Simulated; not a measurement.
# GaP: the cost of one run

Computed with an electronic-structure code (DFT PBE+D3(BJ), scalar-relativistic, plane waves, PAW, unless a step's input says otherwise).

3 further runs of the same task are left out: 1 that didn't finish, 2 set aside as unsound or not needed.

## 1. The starting structure

The structure is trigonal, space group P3m1 (No. 156). The conventional cell has a = 3.881 Å, b = 3.881 Å, c = 18.294 Å, α = 90.00°, β = 90.00°, γ = 120.00°. Ga (site symmetry 3m) is surrounded by 3 P at 2.28 Å. P (site symmetry 3m) has 3 Ga at 2.28 Å as nearest neighbours.

Coordinates:

```xyz
4
Lattice="3.8812 0.0000 0.0000 -1.9406 3.3612 0.0000 0.0000 0.0000 18.2936" Properties=species:S:1:pos:R:3 pbc="T T T"
Ga    0.0000    2.2408    4.8968
P     1.9406    1.1204    4.5000
Ga    1.9406    1.1204    9.3536
P     0.0000    2.2408    8.9568
```

This is the geometry at the first point of the grid.

## 4. Setting up the map

Atoms count from 1 in the order of the input.

The upper layer of a bilayer is slid over the lower one; relaxed at each slide: nothing; the origin of the map has P4 above Ga1; the distance between the facing planes is held at 4.06 Å.

The axes are (1) slide of the upper layer along the first cell vector, from P4 above Ga1: 6 values from 0.000 to 0.833, periodic; (2) slide of the upper layer along the second cell vector, from P4 above Ga1: 6 values from 0.000 to 0.833, periodic.

Nothing else is relaxed. Points are written as (first, second).

The two vectors of the plane (Å): (3.881, 0.000, 0.000); (-1.941, 3.361, 0.000).

(The set-up runs are not shown.)

## 5. Grid point (0/6, 0/6) of the map's two axes

File input.yaml:

```yaml
crystal:
  lattice:
    - [3.8812079124, 0.0, 0.0]
    - [-1.9406039562, 3.3612246495, 0.0]
    - [0.0, 0.0, 18.2936097546]
  atoms:
    - { symbol: Ga, position: [0.3333333333, 0.6666666667, 0.2676784376] }
    - { symbol: P, position: [0.6666666667, 0.3333333333, 0.2459875367] }
    - { symbol: Ga, position: [0.6666666667, 0.3333333333, 0.5113047605] }
    - { symbol: P, position: [0.3333333333, 0.6666666667, 0.4896138596] }
basis:
  ecutwfc: 420
kpoints:
  mp_grid: { grid: [9, 9, 1] }
hamiltonian:
  xc: pbe
  pseudopotentials: { kind: paw, paw: { folder: soft_1 } }
  dispersion: d3bj
scf:
  occupations: { method: gaussian, width: 0.05 }
output:
  forces: true
  eigenvalues: true
efield:
  axis: 3
  dipole_correction: true
  ramp_width: 0.04
```

On the command line:

```
dft run input.yaml --threads 1 --pin off --max-ram 3072MiB --backend cpu --events-out ev --progress --plain --runs-dir out
```

**Question.** How long does this run take on 1 thread of Intel Xeon 6975P-C (Granite Rapids), shared host, and how much memory does it need?

About 4.7 s, with a peak of 0.44 GiB.
